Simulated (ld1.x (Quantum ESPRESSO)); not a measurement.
**An ultrasoft potential for arsenic, from input to tests**

Do these settings give a usable potential? It is generated, then checked for transferability, scattering, ghosts and hardness.

Method: ld1.x (Quantum ESPRESSO) 7.5, PBE, scalar-relativistic.

## (1) Settings

Typed settings, in words:

```json
{
  "element": "arsenic (As, Z = 33)",
  "type": "ultrasoft",
  "frozen core": "[Ne]",
  "valence charge": "23",
  "reference configuration": "3s2 3p6 3d10 4s2 4p3",
  "partial waves": "3s (bound): rcut 0.85, rcutus 0.95 bohr; 4s (bound): rcut 0.85, rcutus 0.95 bohr; 3p (bound): rcut 1.00, rcutus 1.25 bohr; 4p (bound): rcut 1.00, rcutus 1.25 bohr; 3d (bound): rcut 0.55, rcutus 0.65 bohr; 3d channel at -1.7 Ry: rcut 0.55, rcutus 0.65 bohr",
  "local potential": "all-electron potential smoothed inside 1.15 bohr (lloc = -1)",
  "core correction": "not asked for",
  "augmentation charge": "PSQ, inside the norm-conserving radii"
}
```

An earlier all-electron run gives the scale for the radii.

All-electron outer shells of the reference configuration (PBE, scalar-relativistic, ld1.x):

| shell | level (eV) | outermost node (bohr) | outermost maximum (bohr) |
| --- | --- | --- | --- |
| 2s | -1486.76 | 0.06 | 0.17 |
| 2p | -1303.65 | – | 0.14 |
| 3s | -190.31 | 0.25 | 0.52 |
| 3p | -133.68 | 0.22 | 0.52 |
| 3d | -40.65 | – | 0.47 |
| 4s | -14.49 | 0.73 | 1.61 |
| 4p | -5.19 | 0.78 | 2.00 |

## (2) Generating the potential

The input, As.in:

```
 &input
   title='As', zed=33., rel=1, dft='PBE', iswitch=3,
   config='[Ar] 3d10 4s2 4p3',
   nld=3, rlderiv=1.35, eminld=-16.0, emaxld=5.0, deld=0.04
 /
 &inputp
   pseudotype=3, tm=.true., lloc=-1, rcloc=1.15,
   nlcc=.false.,
   which_augfun='PSQ', rmatch_augfun_nc=.true.,
   file_pseudopw='As.UPF', file_wfcaegen='ae.wfc', file_wfcncgen='nc.wfc', file_beta='beta', file_chi='chi', file_wfcusgen='us.wfc'
 /
6
3S  1  0   2.00   0.00  0.85  0.95  0.0
4S  2  0   2.00   0.00  0.85  0.95  0.0
3P  2  1   6.00   0.00  1.00  1.25  0.0
4P  3  1   3.00   0.00  1.00  1.25  0.0
3D  3  2  10.00   0.00  0.55  0.65  0.0
3D  3  2   0.00  -1.70  0.55  0.65  0.0
 &test
   configts(1)='3s2 3p6 3d10 4s2 4p3'
 /
```

The run is started by

```
$ ld1.x < As.in > As.out
```

What the program wrote to As.out (without the banner and most projector matrices):

```text
     Program LD1 v.7.5
     --------------------------- All-electron run ----------------------------

     As
     scalar relativistic calculation

     atomic number is 33.00
     dft =PBE   lsd =0 sic =0 latt =0  beta=0.20 tr2=1.0E-14
     Exchange-correlation= PBE
                           (   1   4   3   4   0   0   0)
     mesh =1209 r(mesh) =  99.83237 a.u. xmin = -7.00 dx = 0.01250
     1 Ry =  13.60569312 eV, c = 137.03599908

     n l     nl                  e(Ry)          e(Ha)          e(eV)
     1 0     1S 1( 2.00)      -861.3695      -430.6848    -11719.5295
     2 0     2S 1( 2.00)      -109.2749       -54.6374     -1486.7602
     2 1     2P 1( 6.00)       -95.8167       -47.9084     -1303.6530
     3 0     3S 1( 2.00)       -13.9872        -6.9936      -190.3057
     3 1     3P 1( 6.00)        -9.8251        -4.9126      -133.6776
     3 2     3D 1(10.00)        -2.9874        -1.4937       -40.6457
     4 0     4S 1( 2.00)        -1.0653        -0.5326       -14.4939
     4 1     4P 1( 3.00)        -0.3818        -0.1909        -5.1949

     final scf error:  5.2E-15 reached in  40 iterations

     Etot =   -4521.616832 Ry,   -2260.808416 Ha,  -61519.731037 eV

     Ekin =    4608.673546 Ry,    2304.336773 Ha,   62704.197967 eV
     Encl =  -10898.739009 Ry,   -5449.369505 Ha, -148284.898385 eV
     Eh   =    1935.664236 Ry,     967.832118 Ha,   26336.053587 eV
     Exc  =    -167.215605 Ry,     -83.607802 Ha,   -2275.084206 eV

     normalization and overlap integrals

     s(1S/1S) =  1.000000  <r> =   0.0455  <r2> =    0.0028  r(max) =   0.0296
     s(2S/2S) =  1.000000  <r> =   0.2028  <r2> =    0.0485  r(max) =   0.1701
     s(2P/2P) =  1.000000  <r> =   0.1772  <r2> =    0.0385  r(max) =   0.1358
     s(3S/3S) =  1.000000  <r> =   0.5983  <r2> =    0.4125  r(max) =   0.5239
     s(3P/3P) =  1.000000  <r> =   0.6172  <r2> =    0.4477  r(max) =   0.5239
     s(3D/3D) =  1.000000  <r> =   0.6783  <r2> =    0.5823  r(max) =   0.4740
     s(4S/4S) =  1.000000  <r> =   1.9394  <r2> =    4.3371  r(max) =   1.6136
     s(4P/4P) =  1.000000  <r> =   2.5548  <r2> =    7.7624  r(max) =   1.9957

     ------------------------ End of All-electron run ------------------------

     --------------------- Generating US pseudopotential ---------------------

      Generating local potential from pseudized AE potential:
      Matching radius rcloc =   1.1500

      Local pseudo, rcloc= 1.137 Estimated cut-off energy=    19.05 Ry
      Wfc-us  3S rcutus= 0.955  Estimated cut-off energy=    59.06 Ry
      Wfc-us  4S rcutus= 0.955  Estimated cut-off energy=   119.94 Ry
      Wfc-us  3P rcutus= 1.257  Estimated cut-off energy=    55.42 Ry
      Wfc-us  4P rcutus= 1.257  Estimated cut-off energy=    42.62 Ry
      Wfc-us  3D rcutus= 0.656  Estimated cut-off energy=   263.72 Ry
      Wfc-us  3D rcutus= 0.656  Estimated cut-off energy=   268.07 Ry

     Q pseudized with Bessel functions
     Expected ecutrho=    1661.0693 due to l1=  2   l2=  2

     ------------------- End of pseudopotential generation -------------------

     [... the all-electron block is printed once more ...]


     Computing logarithmic derivative in   1.34617
     Computing logarithmic derivative in   1.34617
     Computing the partial wave expansion
     R is outside the sphere for l=    0 j= 0.00
     R is outside the sphere for l=    0 j= 0.00
     R is outside the sphere for l=    1 j= 0.00
     R is outside the sphere for l=    1 j= 0.00
     R is outside the sphere for l=    2 j= 0.00
     R is outside the sphere for l=    2 j= 0.00

     ---------------------- Testing the pseudopotential ----------------------

     As
     scalar relativistic calculation

     atomic number is 33.00   valence charge is 23.00
     dft =PBE   lsd =0 sic =0 latt =0  beta=0.20 tr2=1.0E-14
     mesh =1209 r(mesh) =  99.83237 xmin = -7.00 dx = 0.01250

     n l     nl             e AE (Ry)        e PS (Ry)    De AE-PS (Ry)
     1 0     3S   1( 2.00)      -13.98721      -13.98702       -0.00019
     2 1     3P   1( 6.00)       -9.82512       -9.82497       -0.00015
     3 2     3D   1(10.00)       -2.98741       -2.98733       -0.00008
     2 0     4S   1( 2.00)       -1.06528       -1.06509       -0.00020
     3 1     4P   1( 3.00)       -0.38182       -0.38182       -0.00000

     eps = 4.1E-15  iter =  9

     Etot =   -4521.616832 Ry,   -2260.808416 Ha,  -61519.731037 eV
     Etotps =  -667.024500 Ry,    -333.512250 Ha,   -9075.330649 eV

     Ekin =     284.159413 Ry,     142.079706 Ha,    3866.185769 eV
     Encl =   -1369.665790 Ry,    -684.832895 Ha,  -18635.252425 eV
     Ehrt =     563.294086 Ry,     281.647043 Ha,    7664.006471 eV
     Ecxc =     -53.402197 Ry,     -26.701099 Ha,    -726.573910 eV
     Epseu=     -91.410011 Ry,     -45.705005 Ha,   -1243.696554 eV

     ---------------------- End of pseudopotential test ----------------------
```

Wall time 1.6 s (1 thread of Neoverse-V1, shared host). This counts the later configuration tests of the new file too.

Partial waves on a coarse radial grid (AE all-electron, PS pseudo):

```csv
r (bohr),3s AE,3s PS,3d AE,3d PS
0.062,-0.0568,0.3530,0.0654,0.0109
0.125,-0.7598,0.6915,0.2958,0.0830
0.188,-0.5687,0.9911,0.5850,0.2481
0.250,0.0250,1.2332,0.8380,0.4880
0.312,0.6280,1.4127,1.0243,0.7545
0.375,1.0814,1.5261,1.1413,0.9887
0.438,1.3433,1.5704,1.1953,1.1383
0.500,1.4432,1.5524,1.2008,1.1919
0.562,1.4309,1.4828,1.1732,1.1752
0.625,1.3459,1.3722,1.1229,1.1232
0.688,1.2208,1.2356,1.0591,1.0591
0.750,1.0813,1.0896,0.9894,0.9894
0.812,0.9400,0.9436,0.9171,0.9171
0.875,0.8033,0.8041,0.8438,0.8438
0.938,0.6787,0.6787,0.7726,0.7726
1.000,0.5697,0.5697,0.7058,0.7058
1.062,0.4748,0.4748,0.6429,0.6429
1.125,0.3920,0.3920,0.5833,0.5833
1.188,0.3222,0.3222,0.5283,0.5283
1.250,0.2644,0.2644,0.4784,0.4784
1.312,0.2163,0.2163,0.4328,0.4328
1.375,0.1758,0.1758,0.3905,0.3905
1.438,0.1425,0.1425,0.3520,0.3520
1.500,0.1157,0.1157,0.3177,0.3177
1.562,0.0937,0.0937,0.2865,0.2865
1.625,0.0755,0.0755,0.2579,0.2579
```

## (3) Configuration tests

The input, As.test.in:

```
 &input
   title='As', zed=33., rel=1, dft='PBE', iswitch=2,
   config='[Ar] 3d10 4s2 4p3'
 /
 &test
   file_pseudo='As.UPF', nconf=8,
   configts(1)='3s2 3p6 3d10 4s2 4p3',
   configts(2)='3s2 3p6 3d10 4s2 4p2',
   configts(3)='3s2 3p6 3d10 4s2 4p1',
   configts(4)='3s2 3p6 3d10 4s2 4p0',
   configts(5)='3s2 3p6 3d9 4s2 4p3',
   configts(6)='3s2 3p6 3d10 4s0 4p5',
   configts(7)='3s2 3p6 3d9 4s2 4p4',
   configts(8)='3s2 3p6 3d10 4s1 4p0'
 /
```

The run is started by

```
$ ld1.x < As.test.in > As.test.out
```

As.test.out, the pseudopotential blocks, each with the warnings that came before it:

```text
     ---------------------- Testing the pseudopotential ----------------------

     As
     scalar relativistic calculation

     atomic number is 33.00   valence charge is 23.00
     dft =PBE   lsd =0 sic =0 latt =0  beta=0.20 tr2=1.0E-14
     mesh =1209 r(mesh) =  99.83237 xmin = -7.00 dx = 0.01250

     n l     nl             e AE (Ry)        e PS (Ry)    De AE-PS (Ry)
     1 0     3S   1( 2.00)      -13.98721      -13.98702       -0.00019
     2 1     3P   1( 6.00)       -9.82512       -9.82497       -0.00015
     3 2     3D   1(10.00)       -2.98741       -2.98733       -0.00008
     2 0     4S   1( 2.00)       -1.06528       -1.06509       -0.00020
     3 1     4P   1( 3.00)       -0.38182       -0.38182       -0.00000

     eps = 4.1E-15  iter =  9

     Etot =   -4521.616832 Ry,   -2260.808416 Ha,  -61519.731037 eV
     Etotps =  -667.024500 Ry,    -333.512250 Ha,   -9075.330649 eV

     Ekin =     284.159413 Ry,     142.079706 Ha,    3866.185769 eV
     Encl =   -1369.665790 Ry,    -684.832895 Ha,  -18635.252425 eV
     Ehrt =     563.294086 Ry,     281.647043 Ha,    7664.006472 eV
     Ecxc =     -53.402197 Ry,     -26.701099 Ha,    -726.573910 eV
     Epseu=     -91.410011 Ry,     -45.705005 Ha,   -1243.696554 eV

     ---------------------- End of pseudopotential test ----------------------

     Warning: n=3, l=2 expected 0 nodes, found 1
     ---------------------- Testing the pseudopotential ----------------------

     As
     scalar relativistic calculation

     atomic number is 33.00   valence charge is 23.00
     dft =PBE   lsd =0 sic =0 latt =0  beta=0.20 tr2=1.0E-14
     mesh =1209 r(mesh) =  99.83237 xmin = -7.00 dx = 0.01250

     n l     nl             e AE (Ry)        e PS (Ry)    De AE-PS (Ry)
     1 0     3S   1( 2.00)      -14.70548      -14.70636        0.00088
     2 1     3P   1( 6.00)      -10.54334      -10.54467        0.00133
     3 2     3D   1(10.00)       -3.70427       -3.70688        0.00262
     2 0     4S   1( 2.00)       -1.71657       -1.71205       -0.00452
     3 1     4P   1( 2.00)       -0.98044       -0.98124        0.00080

     eps = 5.8E-15  iter = 15

     Etot =   -4520.944389 Ry,   -2260.472195 Ha,  -61510.581986 eV
     Etotps =  -666.351622 Ry,    -333.175811 Ha,   -9066.175683 eV
     dEtot_ae =       0.672443 Ry
     dEtot_ps =       0.672878 Ry,   Delta E=      -0.000435 Ry

     Ekin =     284.436860 Ry,     142.218430 Ha,    3869.960630 eV
     Encl =   -1353.103861 Ry,    -676.551931 Ha,  -18409.915901 eV
     Ehrt =     547.398573 Ry,     273.699286 Ha,    7447.737000 eV
     Ecxc =     -52.893260 Ry,     -26.446630 Ha,    -719.649469 eV
     Epseu=     -92.189933 Ry,     -46.094967 Ha,   -1254.307942 eV

     ---------------------- End of pseudopotential test ----------------------

     ---------------------- Testing the pseudopotential ----------------------

     As
     scalar relativistic calculation

     atomic number is 33.00   valence charge is 23.00
     dft =PBE   lsd =0 sic =0 latt =0  beta=0.20 tr2=1.0E-14
     mesh =1209 r(mesh) =  99.83237 xmin = -7.00 dx = 0.01250

     n l     nl             e AE (Ry)        e PS (Ry)    De AE-PS (Ry)
     1 0     3S   1( 2.00)      -15.55695      -15.55867        0.00172
     2 1     3P   1( 6.00)      -11.39456      -11.39726        0.00270
     3 2     3D   1(10.00)       -4.55237       -4.55803        0.00566  !
     2 0     4S   1( 2.00)       -2.45831       -2.44770       -0.01061  !
     3 1     4P   1( 1.00)       -1.66610       -1.66807        0.00197

     eps = 8.5E-15  iter = 21

     Etot =   -4519.627442 Ry,   -2259.813721 Ha,  -61492.664003 eV
     Etotps =  -665.033123 Ry,    -332.516562 Ha,   -9048.236590 eV
     dEtot_ae =       1.989390 Ry
     dEtot_ps =       1.991377 Ry,   Delta E=      -0.001986 Ry

     Ekin =     284.820130 Ry,     142.410065 Ha,    3875.175288 eV
     Encl =   -1333.471934 Ry,    -666.735967 Ha,  -18142.809919 eV
     Ehrt =     529.384611 Ry,     264.692305 Ha,    7202.644555 eV
     Ecxc =     -52.302323 Ry,     -26.151162 Ha,    -711.609362 eV
     Epseu=     -93.463607 Ry,     -46.731803 Ha,   -1271.637151 eV

     ---------------------- End of pseudopotential test ----------------------
```

5 tests gave no usable energy difference (3s2 3p6 3d10 4s2 4p0; 3s2 3p6 3d9 4s2 4p3; 3s2 3p6 3d10 4s0 4p5; 3s2 3p6 3d9 4s2 4p4; others); the test run stopped with "negative rho".

Energies count from the reference configuration 3s2 3p6 3d10 4s2 4p3; the error is all-electron less pseudo. A star marks tests that logged a warning.

| valence configuration | charge | ΔE all-electron (eV) | error AE − PS (meV) |
| --- | --- | --- | --- |
| 3s2 3p6 3d10 4s2 4p2 * | +1 | 9.149 | -5.9 |
| 3s2 3p6 3d10 4s2 4p1 | +2 | 27.067 | -27 |

## (4) Logarithmic derivatives

Taken from the files of the generation run. The phase is arctan(r·u′/u) with u = r·R, unwrapped, with energies in Ry. A pole is an energy at which the radial function vanishes at the test radius. The pseudo phase is shifted by a multiple of π to meet the all-electron one at the reference energy. Levels narrower than the energy grid can be missing from the poles. Left out: s, where the overlap operator is not positive , so their phases aren't trusted. The last column is the largest difference on the grid between −1 and +1 Ry.

```tsv
channel	radius (bohr)	reference (Ry)	poles AE	poles PS	window around the reference with phases within 0.05 rad (Ry)	largest difference near zero (rad)
p	1.35	-0.38	-9.44	-9.43	below 2.8	0.003
d	1.35	-2.99	-2.27	-2.27	the whole range	0.000
```

Phases (rad) along the scan:

```csv
E (Ry),p AE,p PS,d AE,d PS
-16.00,1.356,1.360,1.382,1.382
-15.04,1.344,1.349,1.375,1.375
-14.08,1.329,1.334,1.368,1.368
-13.12,1.307,1.313,1.360,1.360
-12.16,1.271,1.277,1.351,1.351
-11.20,1.185,1.192,1.340,1.340
-10.24,0.268,0.287,1.328,1.328
-9.28,-1.616,-1.614,1.313,1.313
-8.32,-1.733,-1.730,1.294,1.294
-7.36,-1.782,-1.778,1.268,1.268
-6.40,-1.817,-1.813,1.231,1.231
-5.44,-1.849,-1.846,1.169,1.169
-4.48,-1.883,-1.881,1.020,1.019
-3.52,-1.924,-1.921,0.120,0.119
-2.56,-1.974,-1.973,-1.471,-1.471
-1.60,-2.042,-2.041,-1.697,-1.697
-0.64,-2.139,-2.139,-1.791,-1.791
0.32,-2.288,-2.287,-1.861,-1.862
1.28,-2.535,-2.528,-1.932,-1.933
2.24,-2.949,-2.919,-2.019,-2.020
3.20,-3.489,-3.426,-2.141,-2.142
4.16,-3.926,-3.853,-2.336,-2.338
```

## (5) Cutoff and ghost test in a Bessel basis

This step uses the generator's waves and projectors in a separate script. Basis: spherical Bessel functions vanishing at 20 bohr, q² up to the cutoff; potential fixed at the reference.

No cutoffs are read. The overlap operator is not positive in s (lowest eigenvalue -2.575), so the test is not defined there. The ghost test is not conclusive.

## (6) Outcome

```
                                                quantity                                                 value
                                                 cutoffs                                        not determined
                                            bound ghosts                                        not determined
                            largest test error (AE − PS)  -27 meV, for 3s2 3p6 3d10 4s2 4p1 (5 tests unsolved)
largest phase difference near zero energy, channels read                                             0.003 rad
         lowest eigenvalue of the overlap (Bessel basis)                                            -2.575 (s)
               density cutoff estimated by the generator                                               1661 Ry
```

**Reading.** The overlap operator is not positive definite in s, so a plane-wave run would break down once the basis is large enough. The worst unpolarised test, 3s2 3p6 3d10 4s2 4p1, is off by 27 meV on 27.1 eV; by total energies transferability rates as fair where solved. The test run broke off, so later configurations gave nothing; the verdict rests on few tests. No cutoffs are read. Ghosts could not be judged. Near zero energy the phases of the channels with partial waves that could be evaluated agree within 0.003 rad.
